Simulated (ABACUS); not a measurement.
# MgGe under changes of volume

One of the cells (21.612 Å³/atom); the others are scaled copies at fixed shape and fractional positions:

```
CELL_PARAMETERS angstrom
0.00000 2.78547 2.78547
2.78547 0.00000 2.78547
2.78547 2.78547 0.00000
ATOMIC_POSITIONS crystal
Mg 0.00000 0.00000 0.00000
Ge 0.50000 0.50000 0.50000
```

The cell was built by a generator and needn't be a form met in nature.

- Program: ABACUS 3.10.1
- Functional: PBE
- Potentials or basis: PseudoDojo NC SR 0.4.1 PBE standard
- Cutoff: 1143 eV
- Density cutoff: 4572 eV
- Basis: plane waves
- k mesh: 8 × 8 × 8
- Occupations: fermi-dirac, width 0.05 eV
- Spin: no spin polarisation

```tsv
volume (Å³/atom)	energy over the lowest point (meV/atom)	pressure (GPa)
20.315	?	?
20.748	11.04	3.0
21.180	4.44	1.9
21.612	0.86	0.8
22.044	0.00	-0.2
22.477	1.60	-1.0
22.909	5.43	-1.8
```

Question: What does the run at 20.315 Å³/atom give?

Answer: Energy over the lowest point 20.98 meV/atom; pressure 4.3 GPa.

Worked out: A Birch-Murnaghan fit of order 3 (a polynomial in V^(-2/3)) to the other rows has its minimum at 21.97 Å³/atom with B0 = V·E''(V) = 47 GPa and B' = 4.2. It gives 21.00 meV/atom at 20.315 Å³/atom, against the run's 20.98, and -dE/dV = 4.4 GPa, against 4.3.

Energies are extrapolated to zero smearing.

Cost: 7 timed runs behind this (PBE equation of state; inputs of 2 atoms) needed 3.4 to 3.5 s of wall time each (median 3.5 s), on 4 MPI ranks of AMD EPYC 9R45 (Zen 5). Launch command: `OMP_NUM_THREADS=1 mpirun -np 4 abacus > log`. The hosts were shared with other jobs.
